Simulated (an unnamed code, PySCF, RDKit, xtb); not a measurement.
**Solving CH3KO, step by step**

Task: start from the formula CH3KO, draw up candidate structures, narrow them down in stages, and characterise the one that lies lowest at 298.15 K.

The funnel: GFN2-xTB relaxations, single points with a density functional, relaxations at PBE0-D3(BJ)/def2-SVP, harmonic vibrations, and a last energy at a higher level. All values are calculated.

4 further runs of the same task are left out: 4 set aside as unsound or not needed.

### 1 Candidates

A program enumerates the bonding patterns with one Lewis structure each (two rings at most, one unusual centre or charged pair), with their diastereomers. O–O, O–halogen and N–halogen bonds and N–N–N chains are not drawn. That gives 5 candidates.

```csv
label,SMILES,spin
c016,[CH2+][K-][OH],singlet
c411,[CH2]1[OH+][K-]1,singlet
c546,C[O][K],singlet
c558,C=[O+][KH-],singlet
c663,O[CH2][K],singlet
```

Candidates are built by distance geometry, with a force field where one applies, in up to four conformers (letters a to d). 10 starts with atoms placed at random are added, to find patterns that the rules miss.

### 2 Search with GFN2-xTB

All 15 starts are relaxed the same way. One of them, c817 (atoms placed at random), in full:

Contents of start.xyz:

```xyz
6
c817
C     -1.027590     1.681690     0.279900
K      2.011290     0.312080     0.076800
O     -1.015360    -0.693180    -0.458170
H      0.327070    -1.898090    -0.839140
H     -0.422860     1.074350     1.327780
H     -0.445740    -1.628920    -0.171340
```

On the command line:

```console
$ xtb start.xyz --gfn 2 --opt
```

What it wrote, cut to the lines that bear on the results:

```text
* xtb version 6.7.1
[...]
          :  # basis functions                  15          :
[...]
          :  # electrons                        14          :
[...]
          :  Hamiltonian                  GFN2-xTB          :
[...]
          :  net charge                          0          :
          :  unpaired electrons                  0          :
[...]
   *** convergence criteria satisfied after 46 iterations ***
[...]
   *** GEOMETRY OPTIMIZATION CONVERGED AFTER 28 ITERATIONS ***
[...]
   *** convergence criteria satisfied after 3 iterations ***
[...]
         ::                     SUMMARY                     ::
         :::::::::::::::::::::::::::::::::::::::::::::::::::::
         :: total energy              -7.825842007227 Eh    ::
         :: gradient norm              0.000166432590 Eh/a0 ::
         :: HOMO-LUMO gap              2.420403922981 eV    ::
         ::.................................................::
         :: SCC energy                -7.878115521432 Eh    ::
         :: -> isotropic ES            0.046262233834 Eh    ::
         :: -> anisotropic ES          0.004196145949 Eh    ::
         :: -> anisotropic XC          0.002675435229 Eh    ::
         :: -> dispersion             -0.004621252815 Eh    ::
         :: repulsion energy           0.052273514205 Eh    ::
         :: add. restraining           0.000000000000 Eh    ::
         :: total charge              -0.000000000000 e     ::
         :::::::::::::::::::::::::::::::::::::::::::::::::::::
[...]
         7        2.0000           -0.3428241              -9.3287 (HOMO)
         8                         -0.2538759              -6.9083 (LUMO)
[...]
          | TOTAL ENERGY               -7.825842007227 Eh   |
          | GRADIENT NORM               0.000166432590 Eh/α |
          | HOMO-LUMO GAP               2.420403922981 eV   |
           -------------------------------------------------
[...]
```

### 3 What the search left


```
label             start           SMILES after     spin  energy (kcal/mol)           note
c546a             drawn                C[O][K]  singlet                0.0               
c663a  drawn and random       [CH2]1[OH][K]1 ‡  singlet               24.8  bonds changed
 c334            random       [CH2]1[OH][K]1 ‡  singlet               24.8               
 c116            random        [CH2][OH].[K] ‡  singlet               42.9     fell apart
 c340            random  [C]1[O][KH]1.[H][H] ‡  singlet               51.6     fell apart
 c152            random    [H][H].[O][C][KH] ‡  singlet               54.7     fell apart
 c730            random     [H]1[O][CH][KH]1 ‡  singlet               54.8               
 c817            random       [OH][C][H][KH] ‡  singlet               56.9               
 c151            random       [OH][C][H][KH] ‡  singlet               56.9
```

‡ marks the bonded skeleton alone, with all bonds drawn single: no Lewis structure was assigned that passes a check against the bond lengths.

### 4 Second filter: single points

A choice of the minima (the low ones first, few conformers of a pattern, up to a cap) and the lowest that fell apart get a single point at r2SCAN-D4/def2-SVP on the tight-binding geometry, and one at HF/STO-3G for comparison. The lowest singlets are also tried as triplets at the same geometry (label ending in t). The first, c546a:

Contents of input.yaml:

```yaml
crystal:
  periodic: [false, false, false]
  atoms:
    - {symbol: C, position_ang: [-0.470420, 0.490381, 0.409723]}
    - {symbol: K, position_ang: [-1.506272, -2.160961, -1.466800]}
    - {symbol: O, position_ang: [-0.817550, -0.760031, 0.004074]}
    - {symbol: H, position_ang: [-0.175718, 0.470029, 1.474064]}
    - {symbol: H, position_ang: [0.388202, 0.908118, -0.147964]}
    - {symbol: H, position_ang: [-1.294950, 1.223407, 0.323911]}
basis:
  gaussian:
    orbitals: def2-SVP
hamiltonian:
  xc: {name: r2SCAN}
  dispersion: d4
scf:
  lower_state_search: off
```

On the command line:

```console
$ dft run input.yaml --threads 1 --pin off --max-ram 2610MiB --events-out events.jsonl --progress --plain --runs-dir runs
```

What it wrote, cut to the lines that bear on the results:

```text
Warning: RAYON_NUM_THREADS=1 ignored (pool sized by the plan → 1); use --threads N
Functional definition: r2SCAN
  name "r2SCAN"
[...]
751 factors; their error is unknown
[...]
mean field -19450.36762325 eV, -714.7878262218 hartree, gradient 1.6e-6 eV, S^2 0.000000; 0 other end points of the search recorded, 0 dependent functions left out
reference -19450.36767114 eV, -714.7878279818 hartree; 18, 18 occupied and 49, 49 virtual orbitals, 751 factors
Total energy: -19450.38426350 eV, -714.7884377395 hartree
Checks for a lower state left out: stability, starts, cluster_reference, orbital_swaps, neighbouring_geometries, increment
```

Run time: 5.5 s. Hardware: 1 thread of Intel Xeon at 2.50GHz (Skylake/Cascade Lake), shared host.

Relative energies in kcal/mol, each column from its lowest structure that stays in one piece:

| label | SMILES | spin | GFN2-xTB | HF/STO-3G | r2SCAN-D4/def2-SVP |
| --- | --- | --- | --- | --- | --- |
| c546a | C[O][K] | singlet | 0.0 | 0.0 | 0.0 |
| c663a | [CH2]1[OH][K]1 ‡ | singlet | 24.8 | 6.0 | 31.9 |
| c334 | [CH2]1[OH][K]1 ‡ | singlet | 24.8 | 6.1 | 32.0 |
| c116 | [CH2][OH].[K] ‡ | singlet | 42.9 | 64.9 | 60.1 |
| c546at | C[O][K] | triplet | – | – | 68.3 |
| c663at | [CH2]1[OH][K]1 ‡ | triplet | – | – | 75.8 |
| c730 | [H]1[O][CH][KH]1 ‡ | singlet | 54.8 | 85.1 | 89.8 |

‡ marks the bonded skeleton alone, with all bonds drawn single: no Lewis structure was assigned that passes a check against the bond lengths.

### 5 Refinement at PBE0-D3(BJ)/def2-SVP

3 candidates are relaxed at PBE0-D3(BJ)/def2-SVP (chosen among the lowest in one piece). The first, c546a:

input.yaml, as its differences from that of step 4:

```diff
@@ -10,8 +10,6 @@
 basis:
-  gaussian:
-    orbitals: def2-SVP
-hamiltonian:
-  xc: {name: r2SCAN}
-  dispersion: d4
-scf:
-  lower_state_search: off
+  gaussian: {orbitals: def2-SVP}
+total_charge: 0
+hamiltonian: {xc: pbe0, dispersion: d3bj}
+scf: {lower_state_search: "off"}
+relax: {f_tol: 0.003}
```

On the command line:

```console
$ dft run input.yaml --threads 1 --pin off --max-ram 2610MiB --events-out events.jsonl --progress --plain --runs-dir runs
```

What it wrote, cut to the lines that bear on the results:

```text
Warning: RAYON_NUM_THREADS=1 ignored (pool sized by the plan → 1); use --threads N
[...]
Functional definition: PBE0
  name "PBE0"
[...]
722 factors; integrals over basis functions are off by at most 3.3e-4 eV
[...]
mean field -19444.90594138 eV, -714.5871131152 hartree, gradient 3.4e-6 eV, S^2 0.000000; 0 other end points of the search recorded, 0 dependent functions left out
[...]
Atom 2 at    -0.871125    -0.598071    -0.277075 Å, force     0.000115     0.000382     0.000158 eV/Å
Atom 3 at    -0.203245     0.334347     1.464966 Å, force    -0.000169    -0.000307    -0.000385 eV/Å
Atom 4 at     0.435422     1.010539    -0.041600 Å, force    -0.000386    -0.000282    -0.000090 eV/Å
Atom 5 at    -1.241052     1.328600     0.430899 Å, force     0.000160    -0.000381    -0.000242 eV/Å
Dipole moment:    -0.509716    -1.419139    -0.853230 e Å
Checks for a lower state left out: stability, starts, cluster_reference, orbital_swaps, neighbouring_geometries, increment
```

It took 45 s on 1 thread of Intel Xeon at 2.50GHz (Skylake/Cascade Lake), shared host.

Energy change by step (eV): 0.0000, -0.1102, -0.1513, -0.1614, -0.1615, -0.1615.

After the run. Bond lengths: C1–O3 1.352 Å, K2–O3 2.217 Å, C1–H4 1.123 Å, C1–H5 1.123 Å, C1–H6 1.123 Å. Angles: C1–O3–K2 180.0°, O3–C1–H4 114.5°, O3–C1–H5 114.5°, O3–C1–H6 114.5°, H4–C1–H5 104.0°, H4–C1–H6 104.0°, H5–C1–H6 104.0°.

### 6 Ranking at PBE0-D3(BJ)/def2-SVP

```csv
label,spin,r2SCAN-D4/def2-SVP (kcal/mol),"PBE0-D3(BJ)/def2-SVP, relaxed (kcal/mol)",time,note
c546a,singlet,0.0,0.0,45 s,
c663a,singlet,31.9,35.1,65 s,
c334,singlet,32.0,35.1,52 s,same minimum as c663a
```

c546a: Bond lengths: C1–O3 1.352 Å, K2–O3 2.217 Å, C1–H4 1.123 Å, C1–H5 1.123 Å, C1–H6 1.123 Å. Angles: C1–O3–K2 180.0°, O3–C1–H4 114.5°, O3–C1–H5 114.5°, O3–C1–H6 114.5°, H4–C1–H5 104.0°, H4–C1–H6 104.0°, H5–C1–H6 104.0°.

c663a: Bond lengths: C1–K2 2.612 Å, C1–O3 1.477 Å, K2–O3 2.455 Å, O3–H4 0.965 Å, C1–H5 1.110 Å, C1–H6 1.110 Å. Angles: C1–K2–O3 33.7°, K2–C1–O3 67.3°, C1–O3–K2 79.0°, K2–C1–H5 126.3°, K2–C1–H6 126.3°, O3–C1–H5 108.4°, O3–C1–H6 108.4°, C1–O3–H4 110.9°, K2–O3–H4 170.1°, H5–C1–H6 106.3°.

c334: Bond lengths: C1–K2 2.612 Å, C1–O3 1.477 Å, K2–O3 2.455 Å, O3–H4 0.965 Å, C1–H5 1.110 Å, C1–H6 1.110 Å. Angles: C1–K2–O3 33.7°, K2–C1–O3 67.3°, C1–O3–K2 79.0°, K2–C1–H5 126.3°, K2–C1–H6 126.3°, O3–C1–H5 108.4°, O3–C1–H6 108.4°, C1–O3–H4 110.9°, K2–O3–H4 170.1°, H5–C1–H6 106.3°.

### 7 Are they minima? Harmonic frequencies

The lowest few in one piece go on as finalists. Harmonic vibrations at PBE0-D3(BJ)/def2-SVP test each finalist and give the zero-point energy and the thermal terms. The first, c546a:

Contents of input.yaml:

```yaml
crystal:
  periodic: [false, false, false]
  atoms:
    - {symbol: C, position_ang: [-0.473271, 0.509752, 0.388820]}
    - {symbol: K, position_ang: [-1.523437, -2.414225, -1.369002]}
    - {symbol: O, position_ang: [-0.871125, -0.598071, -0.277075]}
    - {symbol: H, position_ang: [-0.203245, 0.334347, 1.464966]}
    - {symbol: H, position_ang: [0.435422, 1.010539, -0.041600]}
    - {symbol: H, position_ang: [-1.241052, 1.328600, 0.430899]}
basis:
  gaussian:
    orbitals: def2-SVP
scf:
  lower_state_search: off
hamiltonian:
  xc: pbe0
  dispersion: d3bj
phonons: {}
```

On the command line:

```console
$ dft run input.yaml --threads 1 --pin off --max-ram 2610MiB --events-out events.jsonl --progress --plain --runs-dir runs
```

What it wrote, cut to the lines that bear on the results:

```text
Warning: RAYON_NUM_THREADS=1 ignored (pool sized by the plan → 1); use --threads N
[... 2 set-up lines as earlier in the session ...]
[...]
724 factors; integrals over basis functions are off by at most 4.0e-4 eV
[...]
mean field -19445.07000574 eV, -714.5931423691 hartree, gradient 3.0e-6 eV, S^2 0.000000; 0 other end points of the search recorded, 0 dependent functions left out
[...]
Atom 4 at     0.435422     1.010539    -0.041600 Å, force    -0.000385    -0.000281    -0.000085 eV/Å
Atom 5 at    -1.241052     1.328600     0.430899 Å, force     0.000166    -0.000385    -0.000241 eV/Å
Dipole moment:    -0.509715    -1.419138    -0.853230 e Å
Vibrations: 144.01 144.02 387.27 1194.05 1194.06 1248.83 1461.47 1461.50 1494.26 2829.48 2841.27 2841.29 cm⁻¹, zero-point energy 1.068837 eV
Checks for a lower state left out: stability, starts, cluster_reference, orbital_swaps, neighbouring_geometries, increment
```

Run time: 2.2 min. Hardware: 1 thread of Intel Xeon at 2.50GHz (Skylake/Cascade Lake), shared host.

### 8 Zero-point energy and free-energy terms

At 298.15 K and 1 atm, ideal gas, rigid rotor and harmonic oscillator:

```
label            SMILES     spin  point group  lowest mode (cm⁻¹)  zero-point (kcal/mol)  G − E (kcal/mol)
c546a           C[O][K]  singlet          C3v                 144                   24.6               8.4
c663a  [CH2]1[OH][K]1 ‡  singlet           Cs                 265                   24.1               7.2
```

‡ marks the bonded skeleton alone, with all bonds drawn single: no Lewis structure was assigned that passes a check against the bond lengths.

### 9 The final energy

Each finalist gets a single point at CCSD(T)/def2-TZVPP.

c546a, CCSD(T)/def2-TZVPP:

Contents of input.yaml:

```yaml
basis:
  gaussian:
    orbitals: def2-TZVPP
crystal:
  periodic: [false, false, false]
  atoms:
    - symbol: C
      position_ang: [-0.473271, 0.509752, 0.388820]
    - symbol: K
      position_ang: [-1.523437, -2.414225, -1.369002]
    - symbol: O
      position_ang: [-0.871125, -0.598071, -0.277075]
    - symbol: H
      position_ang: [-0.203245, 0.334347, 1.464966]
    - symbol: H
      position_ang: [0.435422, 1.010539, -0.041600]
    - symbol: H
      position_ang: [-1.241052, 1.328600, 0.430899]
correlation:
  method: ccsd_t
  frozen_orbitals: {H: 0, K: 5, C: 1, O: 1}
```

On the command line:

```console
$ dft run input.yaml --threads 1 --pin off --max-ram 2610MiB --events-out events.jsonl --progress --plain --runs-dir runs
```

What it wrote, cut to the lines that bear on the results:

```text
Warning: RAYON_NUM_THREADS=1 ignored (pool sized by the plan → 1); use --threads N
Functional definition: HF
  name "HF"
[...]
947 factors; integrals over basis functions are off by at most 1.2e-3 eV
[...]
mean field -19420.01765952 eV, -713.6724856266 hartree, gradient 3.2e-6 eV, S^2 0.000000; 0 other end points of the search recorded, 0 dependent functions left out
7 core orbitals not correlated: weight in the atoms' cores, before any rotation towards them, 1.000 or more for the frozen orbitals, at most 0.000 for the correlated occupied ones
reference -19420.01765952 eV, -713.6724856266 hartree; 11, 11 occupied and 119, 119 virtual orbitals, 947 factors
second order -16.15452121 eV of doubles, -0.00000000 eV of singles
cycle   1  -16.37875266 eV  change   -2.2e-1 eV  update   8.7e-2
[...]
cycle  12  -16.78164160 eV  change    4.1e-6 eV  update   4.3e-6
perturbative correction -0.50722445 eV, -0.0186401548 hartree
Total energy: -19437.30652557 eV, -714.3078397352 hartree
```

Run time: 35 s. Hardware: 1 thread of Intel Xeon at 2.50GHz (Skylake/Cascade Lake), shared host; peak memory 0.61 GiB.

### 10 c663a at CCSD(T)/def2-TZVPP

Contents of input.yaml:

```yaml
crystal:
  periodic: [false, false, false]
  atoms:
    - {symbol: C, position_ang: [-1.223027, -0.062096, 0.174375]}
    - {symbol: K, position_ang: [-0.218319, -0.514765, -2.194099]}
    - {symbol: O, position_ang: [0.232172, 0.181253, 0.116958]}
    - {symbol: H, position_ang: [0.566588, 0.469282, 0.974616]}
    - {symbol: H, position_ang: [-1.419898, -0.819988, 0.961067]}
    - {symbol: H, position_ang: [-1.720561, 0.871555, 0.510232]}
basis:
  gaussian:
    orbitals: def2-TZVPP
correlation:
  method: ccsd_t
  frozen_orbitals: {H: 0, K: 5, C: 1, O: 1}
```

On the command line:

```console
$ dft run input.yaml --threads 1 --pin off --max-ram 2610MiB --events-out events.jsonl --progress --plain --runs-dir runs
```

What it wrote, cut to the lines that bear on the results:

```text
Warning: RAYON_NUM_THREADS=1 ignored (pool sized by the plan → 1); use --threads N
[... 2 set-up lines as earlier in the session ...]
[...]
951 factors; integrals over basis functions are off by at most 1.1e-3 eV
[...]
mean field -19418.51312384 eV, -713.6171949600 hartree, gradient 1.2e-6 eV, S^2 0.000000; 0 other end points of the search recorded, 0 dependent functions left out
7 core orbitals not correlated: weight in the atoms' cores, before any rotation towards them, 1.000 or more for the frozen orbitals, at most 0.000 for the correlated occupied ones
reference -19418.51312384 eV, -713.6171949600 hartree; 11, 11 occupied and 119, 119 virtual orbitals, 951 factors
second order -16.22687198 eV of doubles, -0.00000000 eV of singles
cycle   1  -16.51582349 eV  change   -2.9e-1 eV  update   7.6e-2
[...]
cycle  12  -16.89803037 eV  change   -1.7e-5 eV  update   1.3e-5
perturbative correction -0.52374878 eV, -0.0192474128 hartree
Total energy: -19435.93490299 eV, -714.2574335352 hartree
```

It took 39 s on 1 thread of Intel Xeon at 2.50GHz (Skylake/Cascade Lake), shared host; peak memory 0.62 GiB.

### 11 The ranking

Energies in kcal/mol from c546a; G adds the thermal terms to the CCSD(T)/def2-TZVPP energy. The columns left of the relaxed level are at the tight-binding geometries.

```
label            SMILES     spin  GFN2-xTB  HF/STO-3G  r2SCAN-D4/def2-SVP  PBE0-D3(BJ)/def2-SVP  HF/def2-TZVPP  MP2/def2-TZVPP  CCSD(T)/def2-TZVPP     G  share at equilibrium     T1
c546a           C[O][K]  singlet       0.0        0.0                 0.0                   0.0            0.0             0.0                 0.0   0.0               100.0 %  0.012
c663a  [CH2]1[OH][K]1 ‡  singlet      24.8        6.0                31.9                  35.1           34.7            33.0                31.6  30.4               < 0.1 %  0.012
```

‡ marks the bonded skeleton alone, with all bonds drawn single: no Lewis structure was assigned that passes a check against the bond lengths.

Lowest found: c546a, `C[O][K]`, a singlet of point group C3v. Bond lengths: C1–O3 1.352 Å, K2–O3 2.217 Å, C1–H4 1.123 Å, C1–H5 1.123 Å, C1–H6 1.123 Å. Angles: C1–O3–K2 180.0°, O3–C1–H4 114.5°, O3–C1–H5 114.5°, O3–C1–H6 114.5°, H4–C1–H5 104.0°, H4–C1–H6 104.0°, H5–C1–H6 104.0°.

```xyz
6

C    -0.4733    0.5098    0.3888
K    -1.5234   -2.4142   -1.3690
O    -0.8711   -0.5981   -0.2771
H    -0.2032    0.3343    1.4650
H     0.4354    1.0105   -0.0416
H    -1.2411    1.3286    0.4309
```

### 12 Density, orbitals and dipole (PBE0/def2-TZVPD)

Contents of input.yaml:

```yaml
crystal:
  periodic: [false, false, false]
  atoms:
    - {symbol: C, position_ang: [-0.473271, 0.509752, 0.388820]}
    - {symbol: K, position_ang: [-1.523437, -2.414225, -1.369002]}
    - {symbol: O, position_ang: [-0.871125, -0.598071, -0.277075]}
    - {symbol: H, position_ang: [-0.203245, 0.334347, 1.464966]}
    - {symbol: H, position_ang: [0.435422, 1.010539, -0.041600]}
    - {symbol: H, position_ang: [-1.241052, 1.328600, 0.430899]}
basis:
  gaussian: {orbitals: def2-TZVPD}
total_charge: 0
hamiltonian: {xc: pbe0}
output: {forces: true, orbitals: {seedname: orbitals}}
```

On the command line:

```console
$ dft run input.yaml --threads 1 --pin off --max-ram 2610MiB --events-out events.jsonl --progress --plain --runs-dir runs
```

What it wrote, cut to the lines that bear on the results:

```text
Warning: RAYON_NUM_THREADS=1 ignored (pool sized by the plan → 1); use --threads N
[... 2 set-up lines as earlier in the session ...]
[...]
886 factors; their error is unknown
[...]
mean field -19450.93792070 eV, -714.8087842663 hartree, gradient 2.5e-5 eV, S^2 0.000000; 0 other end points of the search recorded, 0 dependent functions left out
[...]
reference -19450.93795739 eV, -714.8087856146 hartree; 18, 18 occupied and 122, 122 virtual orbitals, 886 factors
[...]
Atom 1 at    -1.523437    -2.414225    -1.369002 Å, force    -0.039065    -0.108785    -0.065379 eV/Å
Atom 2 at    -0.871125    -0.598071    -0.277075 Å, force    -0.024584    -0.068444    -0.041154 eV/Å
Atom 3 at    -0.203245     0.334347     1.464966 Å, force    -0.091981    -0.050872    -0.292111 eV/Å
Atom 4 at     0.435422     1.010539    -0.041600 Å, force    -0.233455    -0.200400     0.041390 eV/Å
Atom 5 at    -1.241052     1.328600     0.430899 Å, force     0.137882    -0.270850    -0.063269 eV/Å
Dipole moment:    -0.531608    -1.480093    -0.889874 e Å
```

Run time: 12 s. Hardware: 1 thread of Intel Xeon at 2.50GHz (Skylake/Cascade Lake), shared host.

[end of part 1 of 2]
